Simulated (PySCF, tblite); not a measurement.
# C3H16B2N2Si: geometry, infrared bands and NMR shifts

Wanted: the infrared bands and NMR shifts of C3H16B2N2Si (`CN[B@H-]([NH2+][SiH3])B(C)C`), by calculation.

The runs use tblite 0.8.0 and PySCF 2.14.0, with density-fitted response routines of our own; the level of theory stands in each step. All values are computed, except where a source is named. Atoms are numbered from 0 throughout.

**1. Starting geometry**

24 atoms, charge 0, multiplicity 1; geometry from: force field or distance geometry start.

Bonds of the start (Å): C0–N1 1.45, N1–B2 1.56, B2–N3 1.54, N3–Si4 1.79, B2–B5 1.67, B5–C6 1.60, B5–C7 1.59, C0–H8 1.11, C0–H9 1.10, C0–H10 1.12, N1–H11 1.05, B2–H12 1.19, N3–H13 1.06, N3–H14 1.06, Si4–H15 1.47, Si4–H16 1.47, Si4–H17 1.47, C6–H18 1.11, C6–H19 1.11, C6–H20 1.12, C7–H21 1.11, C7–H22 1.11, C7–H23 1.10.

**2. Geometry optimisation with GFN2-xTB**

Job settings and geometry (Å):

```
{"job": {"kind": "relax", "xc": "GFN2-xTB", "basis": "xTB"}, "charge": 0, "multiplicity": 1}
C     -0.285000     2.225000    -1.168000
N     -0.437700     1.505200     0.086300
B     -0.265500    -0.035200    -0.105100
N     -1.102900    -0.805400     0.937900
Si    -2.830100    -0.944800     0.470100
B      1.353500    -0.425500     0.040300
C      2.123300    -0.115100     1.403100
C      2.126900    -1.086700    -1.181500
H     -0.370100     3.314600    -0.970700
H      0.699100     2.036800    -1.617300
H     -1.099400     1.939000    -1.884200
H     -1.390100     1.704300     0.472600
H     -0.620500    -0.351700    -1.200500
H     -0.731800    -1.788000     1.043800
H     -1.049100    -0.328400     1.877600
H     -3.439200     0.393200     0.375700
H     -2.928200    -1.622900    -0.832800
H     -3.558500    -1.730200     1.472800
H      2.078000     0.973100     1.625300
H      3.190400    -0.427600     1.343800
H      1.634800    -0.666700     2.240700
H      2.077600    -0.406800    -2.058700
H      1.636800    -2.044400    -1.433800
H      3.176000    -1.292100    -0.929900
```

On the command line:

```console
$ OMP_NUM_THREADS=1 python probes_run.py task.json out
```

The driver reads the jobs from task.json and runs them one after another.

Output:

```text
step      E/eV     max force
  0    -668.80833    2.778
  1    -669.05032    1.194
  2    -669.16197    0.720
  3    -669.20104    0.375
  4    -669.22059    0.326
  5    -669.24047    0.292
  6    -669.25418    0.195
  7    -669.26311    0.174
  8    -669.26874    0.146
  9    -669.27358    0.140
 10    -669.27752    0.136
 11    -669.28020    0.100
 12    -669.28205    0.092
 13    -669.28372    0.106
 14    -669.28591    0.145
 15    -669.28919    0.150
 16    -669.29364    0.182
 17    -669.29854    0.175
 18    -669.30309    0.149
 19    -669.30707    0.186
 20    -669.31050    0.181
 21    -669.31330    0.141
 22    -669.31550    0.093
 23    -669.31752    0.105
 24    -669.31968    0.132
 25    -669.32170    0.113
 26    -669.32325    0.077
 27    -669.32457    0.108
 28    -669.32613    0.135
 29    -669.32823    0.138
 30    -669.33064    0.141
 31    -669.33282    0.099
 32    -669.33466    0.106
 33    -669.33671    0.153
 34    -669.33938    0.163
 35    -669.34228    0.120
 36    -669.34507    0.128
 37    -669.34788    0.123
 38    -669.35095    0.147
 39    -669.35420    0.135
 40    -669.35723    0.139
 41    -669.36009    0.159
 42    -669.36363    0.170
 43    -669.36804    0.233
 44    -669.37238    0.289
 45    -669.37832    0.218
 46    -669.38421    0.135
 47    -669.38740    0.151
 48    -669.39314    0.191
 49    -669.39814    0.164
 50    -669.40271    0.161
 51    -669.40541    0.250
 52    -669.41021    0.214
 53    -669.41529    0.146
 54    -669.42045    0.105
 55    -669.42476    0.120
 56    -669.42771    0.134
 57    -669.43068    0.115
 58    -669.43398    0.144
 59    -669.43846    0.199
 60    -669.44399    0.187
 61    -669.45101    0.257
 62    -669.46053    0.271
 63    -669.46050    0.535
 64    -669.48153    0.308
 65    -669.49075    0.210
 66    -669.50605    0.317
 67    -669.51309    0.196
 68    -669.52427    0.192
 69    -669.55808    0.413
 70    -669.58114    0.870
 71    -669.61364    0.639
 72    -669.65466    0.443
 73    -669.70713    0.562
 74    -669.74547    0.386
 75    -669.73836    1.303
 76    -669.80644    0.346
 77    -669.82736    0.352
 78    -669.85543    0.393
 79    -669.89031    0.484
 80    -669.91666    0.384
 81    -669.95427    0.482
 82    -669.98768    0.427
 83    -670.00323    0.288
 84    -670.01314    0.308
 85    -670.02401    0.415
 86    -670.03375    0.241
 87    -670.04543    0.196
 88    -670.05418    0.249
 89    -670.06279    0.226
 90    -670.07139    0.242
 91    -670.08124    0.248
 92    -670.09348    0.261
 93    -670.10392    0.283
 94    -670.11518    0.239
 95    -670.12267    0.427
 96    -670.12773    0.410
 97    -670.13464    0.187
 98    -670.13874    0.122
 99    -670.14120    0.084
100    -670.14283    0.081
101    -670.14389    0.079
102    -670.14497    0.071
103    -670.14626    0.067
104    -670.14724    0.060
105    -670.14790    0.060
106    -670.14863    0.052
107    -670.14971    0.062
108    -670.15116    0.083
109    -670.15272    0.094
110    -670.15420    0.087
111    -670.15578    0.079
112    -670.15790    0.104
113    -670.16062    0.124
114    -670.16335    0.098
115    -670.16514    0.256
116    -670.16719    0.099
117    -670.16894    0.102
118    -670.17326    0.132
119    -670.17548    0.135
120    -670.18077    0.179
121    -670.18337    0.274
122    -670.18659    0.318
123    -670.19034    0.140
124    -670.19448    0.131
125    -670.19753    0.186
126    -670.20073    0.139
127    -670.20282    0.102
128    -670.20426    0.108
129    -670.20547    0.066
130    -670.20679    0.059
131    -670.20731    0.061
132    -670.20789    0.045
133    -670.20834    0.035
134    -670.20874    0.036
135    -670.20902    0.036
136    -670.20926    0.033
137    -670.20950    0.033
138    -670.20972    0.028
139    -670.20992    0.031
140    -670.21009    0.029
141    -670.21027    0.027
142    -670.21043    0.037
143    -670.21057    0.030
144    -670.21069    0.053
145    -670.21082    0.024
146    -670.21097    0.020
147    -670.21112    0.025
148    -670.21123    0.027
149    -670.21138    0.026
150    -670.21154    0.028
151    -670.21174    0.032
152    -670.21196    0.036
153    -670.21225    0.043
154    -670.21266    0.044
155    -670.21326    0.052
156    -670.21403    0.057
157    -670.21484    0.068
158    -670.21560    0.059
159    -670.21627    0.043
160    -670.21679    0.036
161    -670.21722    0.042
162    -670.21765    0.050
163    -670.21818    0.050
164    -670.21882    0.042
165    -670.21938    0.043
166    -670.21972    0.039
167    -670.21994    0.038
168    -670.22010    0.024
169    -670.22024    0.018
170    -670.22030    0.016
171    -670.22038    0.018
172    -670.22046    0.017
173    -670.22058    0.026
174    -670.22070    0.029
175    -670.22082    0.031
176    -670.22096    0.032
177    -670.22113    0.025
178    -670.22130    0.027
179    -670.22149    0.036
180    -670.22171    0.039
181    -670.22202    0.042
182    -670.22244    0.038
183    -670.22296    0.051
184    -670.22351    0.049
185    -670.22397    0.040
186    -670.22432    0.030
187    -670.22457    0.029
188    -670.22476    0.031
189    -670.22490    0.026
190    -670.22502    0.021
191    -670.22514    0.022
192    -670.22529    0.027
193    -670.22544    0.033
194    -670.22562    0.032
195    -670.22584    0.031
196    -670.22603    0.025
197    -670.22620    0.026
198    -670.22632    0.025
199    -670.22644    0.025
200    -670.22661    0.034
201    -670.22692    0.051
202    -670.22740    0.058
203    -670.22803    0.060
204    -670.22874    0.055
205    -670.22946    0.051
206    -670.23019    0.063
207    -670.23102    0.087
208    -670.23200    0.105
209    -670.23332    0.100
210    -670.23459    0.095
211    -670.23507    0.136
212    -670.23653    0.129
213    -670.23766    0.090
214    -670.23855    0.052
215    -670.23952    0.061
216    -670.24007    0.065
217    -670.24084    0.040
218    -670.24150    0.043
219    -670.24185    0.037
220    -670.24228    0.041
221    -670.24255    0.042
222    -670.24281    0.032
223    -670.24308    0.034
224    -670.24335    0.032
225    -670.24363    0.041
226    -670.24385    0.037
227    -670.24410    0.026
228    -670.24428    0.042
229    -670.24455    0.042
230    -670.24475    0.030
231    -670.24502    0.023
232    -670.24514    0.021
233    -670.24537    0.025
234    -670.24550    0.023
235    -670.24563    0.026
236    -670.24576    0.027
237    -670.24594    0.028
238    -670.24613    0.032
239    -670.24633    0.029
240    -670.24651    0.025
241    -670.24671    0.029
242    -670.24694    0.036
243    -670.24719    0.036
244    -670.24745    0.029
245    -670.24774    0.035
246    -670.24809    0.048
247    -670.24850    0.055
248    -670.24889    0.044
249    -670.24921    0.027
250    -670.24950    0.030
251    -670.24974    0.034
252    -670.24993    0.041
253    -670.25006    0.026
254    -670.25015    0.027
255    -670.25022    0.020
256    -670.25031    0.021
257    -670.25038    0.021
258    -670.25048    0.026
259    -670.25060    0.024
260    -670.25074    0.025
261    -670.25092    0.025
262    -670.25113    0.026
263    -670.25132    0.033
264    -670.25147    0.022
265    -670.25160    0.026
266    -670.25176    0.025
267    -670.25191    0.025
268    -670.25206    0.024
269    -670.25218    0.020
270    -670.25228    0.017
271    -670.25237    0.018
272    -670.25245    0.018
273    -670.25251    0.017
274    -670.25256    0.014
275    -670.25261    0.011
276    -670.25265    0.010
```

Along the way: (not every step is listed)

```
step  energy from step 0 (eV)  largest force (eV/Å)
   0                   0.0000                2.7777
   1                  -0.2420                1.1942
   2                  -0.3536                0.7200
   3                  -0.3927                0.3746
   4                  -0.4123                0.3264
   5                  -0.4321                0.2921
   6                  -0.4459                0.1947
   7                  -0.4548                0.1742
   8                  -0.4604                0.1455
  34                  -0.5311                0.1631
  60                  -0.6357                0.1871
  86                  -1.2254                0.2407
 112                  -1.3496                0.1045
 138                  -1.4014                0.0281
 164                  -1.4105                0.0424
 190                  -1.4167                0.0214
 216                  -1.4317                0.0646
 242                  -1.4386                0.0361
 268                  -1.4437                0.0244
 271                  -1.4440                0.0181
 272                  -1.4441                0.0179
 273                  -1.4442                0.0171
 274                  -1.4442                0.0136
 275                  -1.4443                0.0108
 276                  -1.4443                0.0100
```

Close pairs (by a distance rule), those that changed most:

```
  bond  before (Å)  after (Å)  change (Å)
 B2–N3       1.543      3.477      +1.934
 N1–B2       1.562      1.385      -0.177
N3–Si4       1.795      1.718      -0.077
N3–H14       1.055      1.007      -0.048
N3–H13       1.056      1.008      -0.047
N1–H11       1.047      1.010      -0.036
C0–H10       1.122      1.094      -0.027
C6–H20       1.116      1.088      -0.027
```

The final coordinates are the input of the step that follows.

**3. Vibrational analysis with GFN2-xTB**

Job settings and geometry (Å):

```
{"job": {"kind": "ir", "xc": "GFN2-xTB", "basis": "xTB"}, "charge": 0, "multiplicity": 1}
C     -0.456798     1.843289    -0.818988
N     -0.734487     0.488902    -1.237099
B      0.098803    -0.612108    -1.125957
N     -1.618104    -0.289914     1.880686
Si    -3.192663    -0.403905     1.203091
B      1.637409    -0.562997    -0.494560
C      1.950819    -0.917512     1.020919
C      2.893449    -0.205702    -1.394761
H     -1.128266     2.153095    -0.011323
H      0.570540     1.905103    -0.464913
H     -0.583525     2.543230    -1.650345
H     -1.666965     0.402794    -1.616677
H     -0.362213    -1.619799    -1.539348
H     -0.826000    -0.389998     1.264962
H     -1.430149     0.418240     2.571597
H     -3.618105     0.733896     0.362263
H     -3.182777    -1.616046     0.390247
H     -4.104703    -0.478213     2.343971
H      1.951376     0.010729     1.596227
H      2.935528    -1.360630     1.162931
H      1.218099    -1.572415     1.488794
H      2.692628     0.558447    -2.143917
H      3.169405    -1.103788    -1.949650
H      3.774964     0.095067    -0.830593
```

Output:

```text
mode    cm-1     km/mol
  1      15.9      0.45
  2      32.2      0.24
  3      47.6      0.25
  4      54.0      1.10
  5      67.9      2.04
  6      76.2      0.45
  7      83.3      2.17
  8     101.1      0.57
  9     106.6      1.13
 10     115.7      2.55
 11     137.9      0.34
 12     166.7      0.99
 13     257.5     11.61
 14     298.6      0.41
 15     323.7      0.32
 16     361.4      5.49
 17     496.4      0.37
 18     537.1     77.04
 19     569.9     55.43
 20     577.8    171.92
 21     618.3      2.94
 22     635.7     10.10
 23     700.3      0.50
 24     758.0    261.69
 25     795.0    146.59
 26     810.6    152.22
 27     824.7    124.26
 28     831.8     77.60
 29     850.5    207.45
 30     858.8     90.99
 31     871.1      4.54
 32     914.6    189.16
 33     946.9      6.61
 34    1051.2     63.68
 35    1089.2     92.33
 36    1106.2     73.95
 37    1113.4      3.97
 38    1157.6      5.81
 39    1326.7     29.19
 40    1378.8     22.60
 41    1385.8      6.73
 42    1410.6      6.05
 43    1457.4     49.88
 44    1483.5      3.56
 45    1488.4      9.05
 46    1490.9      2.00
 47    1502.6     12.52
 48    1503.4      5.45
 49    1511.1      0.91
 50    1524.7     34.70
 51    2126.2    403.13
 52    2263.5    324.53
 53    2288.7    284.51
 54    2520.0    196.55
 55    2928.4     49.49
 56    2956.4     58.67
 57    2977.8     24.63
 58    2989.8     38.04
 59    3007.0      9.38
 60    3012.5    112.33
 61    3018.7     23.50
 62    3022.3     38.91
 63    3030.1     16.15
 64    3416.0      4.96
 65    3464.9     23.15
 66    3504.4      3.64
```

The strongest bands and the atoms that carry them (share of the mass-weighted mode):

```
cm⁻¹  km/mol                                  atoms
 578   171.9  H15 42 %, H17 15 %, N3 13 %, H16 10 %
 758   261.7                     H16 47 %, H17 44 %
 850   207.4           H15 31 %, H14 17 %, H13 15 %
 915   189.2                      N3 50 %, Si4 37 %
2126   403.1                               H15 95 %
2264   324.5                               H17 96 %
2289   284.5                               H16 96 %
2520   196.6                               H12 92 %
```

The optimised geometry no longer has the bonds of the starting formula, so what follows describes that rearranged structure.

**4. Nuclear shieldings: PBE0/pcSseg-1**

Settings changed since step 3:

```diff
@@ -1,2 +1,2 @@
-{"job": {"kind": "ir", "xc": "GFN2-xTB", "basis": "xTB"}, "charge": 0, "multiplicity": 1}
+{"job": {"kind": "nmr", "xc": "PBE0", "basis": "pcSseg-1"}, "charge": 0, "multiplicity": 1}
 C     -0.456798     1.843289    -0.818988
```

Level: GIAO PBE0/pcSseg-1 NMR shielding, non-relativistic, gas phase.

Output:

```text
coarse grid: 19104 points
cycle   1  E = -572.0169550526  dE =  3.231e-01  |g| = 6.287e-01  |ddm| = 4.080e+00
cycle   2  E = -571.9856792953  dE =  3.128e-02  |g| = 7.400e-01  |ddm| = 1.263e+00
cycle   3  E = -572.1150406233  dE = -1.294e-01  |g| = 8.672e-02  |ddm| = 7.391e-01
cycle   4  E = -572.1166002172  dE = -1.560e-03  |g| = 2.818e-02  |ddm| = 9.666e-02
cycle   5  E = -572.1167794534  dE = -1.792e-04  |g| = 6.246e-03  |ddm| = 2.806e-02
cycle   6  E = -572.1167891248  dE = -9.671e-06  |g| = 1.361e-03  |ddm| = 7.373e-03
final grid: 175904 points
cycle   7  E = -572.1535703596  dE = -5.193e-05  |g| = 1.023e-02  |ddm| = 3.298e-02
cycle   8  E = -572.1535596984  dE =  1.066e-05  |g| = 1.245e-02  |ddm| = 1.817e-02
cycle   9  E = -572.1535956248  dE = -3.593e-05  |g| = 1.202e-03  |ddm| = 9.829e-03
cycle  10  E = -572.1535959528  dE = -3.280e-07  |g| = 2.737e-04  |ddm| = 1.100e-03
cycle  11  E = -572.1535959679  dE = -1.513e-08  |g| = 8.504e-05  |ddm| = 2.657e-04
cycle  12  E = -572.1535959695  dE = -1.563e-09  |g| = 3.263e-05  |ddm| = 9.795e-05
cycle  13  E = -572.1535959697  dE = -2.201e-10  |g| = 6.735e-06  |ddm| = 2.948e-05
converged SCF energy = -572.1535959697

GIAO shielding tensors (ppm)
atom      isotropic    diamagn.    paramagn.     s11        s22        s33       span
  0 C      146.447     249.167    -102.720    126.672    130.102    182.567     55.895
  1 N      132.921     323.589    -190.667     21.650    158.719    218.395    196.746
  2 B       52.179     199.794    -147.615     -4.298     42.122    118.714    123.012
  3 N      264.470     324.800     -60.330    232.755    257.383    303.273     70.519
  4 Si     409.077     880.281    -471.204    364.653    386.244    476.335    111.682
  5 B       -3.892     193.264    -197.156    -93.716    -49.888    131.927    225.644
  6 C      168.000     255.183     -87.183    145.957    173.083    184.959     39.003
  7 C      167.253     252.332     -85.079    145.440    173.304    183.015     37.574
  8 H       28.575      32.826      -4.252     24.165     28.558     33.000      8.835
  9 H       29.530      33.800      -4.270     26.627     29.616     32.346      5.718
 10 H       28.583      29.470      -0.886     24.803     26.236     34.710      9.907
 11 H       26.950      34.018      -7.068     23.059     25.482     32.309      9.250
 12 H       25.943      33.057      -7.115     23.217     26.081     28.531      5.314
 13 H       31.139      39.746      -8.607     22.136     26.919     44.363     22.227
 14 H       31.780      33.839      -2.058     24.525     28.386     42.430     17.905
 15 H       26.981      30.534      -3.553     23.007     26.301     31.634      8.627
 16 H       27.073      30.628      -3.555     24.497     25.242     31.479      6.982
 17 H       27.076      28.274      -1.198     23.316     25.408     32.505      9.188
 18 H       31.230      33.521      -2.291     27.231     31.103     35.355      8.124
 19 H       30.472      30.866      -0.394     26.524     29.366     35.528      9.004
 20 H       29.945      33.659      -3.715     25.533     30.065     34.236      8.704
 21 H       30.212      31.421      -1.209     26.708     29.397     34.532      7.824
 22 H       30.792      29.216       1.576     26.889     29.008     36.478      9.588
 23 H       30.491      30.531      -0.040     27.517     29.660     34.297      6.780
```

It took 37 s on 1 thread of Arm Neoverse V2, shared host; peak memory 0.93 GiB.

The references, computed at this level on geometries of the same kind, shield at (ppm): 1H TMS 31.72, 13C TMS 186.9, 29Si TMS 349.2, 15N NH3 267.7, 11B BF3·OEt2 100.1. Their shielding less the atom's gives the shift. The references are single molecules in the gas phase, so shifts against H2O, NH3, PH3, H3PO4 or CFCl3 are not on the usual liquid scales and can be off by tens of ppm. Each atom is listed at this fixed geometry, with no averaging over motion; a spectrum would average atoms that exchange fast.

```
atoms  σ (ppm)  δ (ppm)
   C0    146.4     40.5
   C7    167.3     19.7
   C6    168.0     18.9
  H12    25.94     5.77
  H11    26.95     4.77
  H15    26.98     4.74
  H16    27.07     4.64
  H17    27.08     4.64
   H8    28.57     3.14
  H10    28.58     3.13
   H9    29.53     2.19
  H20    29.94     1.77
  H21    30.21     1.50
  H19    30.47     1.24
  H23    30.49     1.23
  H22    30.79     0.93
  H13    31.14     0.58
  H18    31.23     0.49
  H14    31.78    -0.06
   N1    132.9    134.8
   N3    264.5      3.3
   B5     -3.9    104.0
   B2     52.2     47.9
  Si4    409.1    -59.9
```

The run also stored atomic charges by several schemes (e):

```
atoms  Mulliken    IAO  Hirshfeld  ESP fit
   C0     -0.11  -0.30      -0.06    -0.31
   N1     -0.53  -0.33      -0.15    -0.23
   B2      0.16  -0.06       0.05    -0.21
   N3     -0.66  -0.83      -0.32    -0.95
  Si4      0.57   0.75       0.34     0.59
   B5      0.14   0.21       0.14     0.75
   C6     -0.52  -0.56      -0.19    -0.76
   C7     -0.50  -0.56      -0.20    -0.71
```

Mayer bond orders: C0–N1 0.97, N1–B2 1.31, B2–N3 0.01, N3–Si4 1.04, B2–B5 1.02, B5–C6 1.04, B5–C7 1.04.

**5. Results**

```
                                   quantity                                                                                            value
  strongest single infrared mode (GFN2-xTB)                                                                            2126 cm⁻¹, 403 km/mol
               zero-point energy (GFN2-xTB)                                                                                   120.6 kcal/mol
     13C shifts against TMS (PBE0/pcSseg-1)                                                                             40.5, 19.7, 18.9 ppm
      1H shifts against TMS (PBE0/pcSseg-1)  5.77, 4.77, 4.74, 4.64, 4.64, 3.14, 3.13, 2.19, 1.77, 1.50, 1.24, 1.23, 0.93, 0.58 ppm and more
     15N shifts against NH3 (PBE0/pcSseg-1)                                                                                   134.8, 3.3 ppm
11B shifts against BF3·OEt2 (PBE0/pcSseg-1)                                                                                  104.0, 47.9 ppm
    29Si shifts against TMS (PBE0/pcSseg-1)                                                                                        -59.9 ppm
```

Over 276 steps the energy fell by 1.444 eV; of the close pairs, B2–N3 changed most, 1.543 to 3.477 Å. No mode is imaginary among the 66: a minimum at this level. The strongest single mode, at 2126 cm⁻¹, moves mainly H15. GFN2-xTB is a fitted tight-binding method: band positions and strengths are rough. Its intensities can rank the bands wrongly. The structure rearranged or came apart on optimisation; the results belong to the end geometry, not to the formula as drawn. Shifts at one fixed geometry are not the observed spectrum, which averages over the motion. At PBE0/pcSseg-1: The largest span, 226 ppm, is at B5, where the paramagnetic term is -197 ppm.
